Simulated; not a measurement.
## CH7B2ClSi, SMILES CB(Cl)B[SiH3]: energies of removing a hydrogen, step by step

Computed with the DFT code, driven from Python.

Notebook, run cell by cell (the value of a cell's last expression is shown):

```python
import dft as az


def single_point(molecule, charge=0, unpaired=0):
    calc = (
        molecule.calculation()
        .basis(gaussian="STO-3G")
        .functional("b3lyp", dispersion="d3bj")
    )
    if charge:
        calc = calc.charge(charge)
    if unpaired:
        calc = calc.spin("collinear", total=unpaired)
    report = calc.run(threads=1).report
    if report["published_state_doubts"]:
        print("  doubts:", report["published_state_doubts"])
    return report["free_energy_ev"]
```

```python
def without(molecule, index):
    rest = az.Crystal.molecule()
    for i, site in enumerate(molecule.cartesian_sites):
        if i != index:
            rest = rest.atom(site.symbol, site.position_ang)
    return rest
```

```python
geometry_ang = [
    ("C", [0.1806, 0.5171, 1.6568]),
    ("B", [-0.656, -0.6376, 0.9503]),
    ("Cl", [-1.7222, -1.7637, 1.9607]),
    ("B", [-0.482, -0.8789, -0.6928]),
    ("Si", [0.5183, 0.2528, -1.8481]),
    ("H", [1.2214, 0.4603, 1.4685]),
    ("H", [-0.0357, 0.5616, 2.7412]),
    ("H", [-0.1696, 1.545, 1.211]),
    ("H", [-1.1472, -1.7706, -1.1308]),
    ("H", [0.0269, 1.6431, -1.7039]),
    ("H", [1.909, 0.2066, -1.3721]),
    ("H", [0.4336, -0.1909, -3.2067]),
]
ch7b2clsi = az.Crystal.molecule()
for symbol, xyz in geometry_ang:
    ch7b2clsi = ch7b2clsi.atom(symbol, xyz)
```

```python
whole = single_point(ch7b2clsi, 0)
hydrogen = single_point(az.Crystal.molecule().atom("H", (0, 0, 0)), 0, 1)
print(f"E(molecule) = {whole:.5f} eV, E(H) = {hydrogen:.5f} eV")
for index in [7, 8, 11]:
    radical = single_point(without(ch7b2clsi, index), 0, 1)
    print(f"H{index}: homolysis {23.060548 * (radical + hydrogen - whole):.1f} kcal/mol")
    anion = single_point(without(ch7b2clsi, index), -1)
    print(f"H{index}: loss of a proton {23.060548 * (anion - whole):.1f} kcal/mol")
```

    E(molecule) = -22647.18944 eV, E(H) = -12.72221 eV
    H7: homolysis 133.9 kcal/mol
    H7: loss of a proton 444.3 kcal/mol
    H8: homolysis 133.4 kcal/mol
    H8: loss of a proton 486.0 kcal/mol
    H11: homolysis 128.0 kcal/mol
    H11: loss of a proton 478.2 kcal/mol

What to keep in mind:
- The settings weren't tested for convergence.
- The geometry is a force-field or estimated start, not a minimum of this method, and the basis set is short of its limit. All parts are taken at fixed geometry, without zero-point energy.
- b3lyp holds the VWN-RPA fit, as in Gaussian; the form of ORCA and Turbomole is b3lyp5.
- Anions want diffuse functions, which this basis lacks.
- Wall time of the script: 30 s on 1 thread of Arm Neoverse N1, with other jobs on the host, peak memory 0.2 GiB.
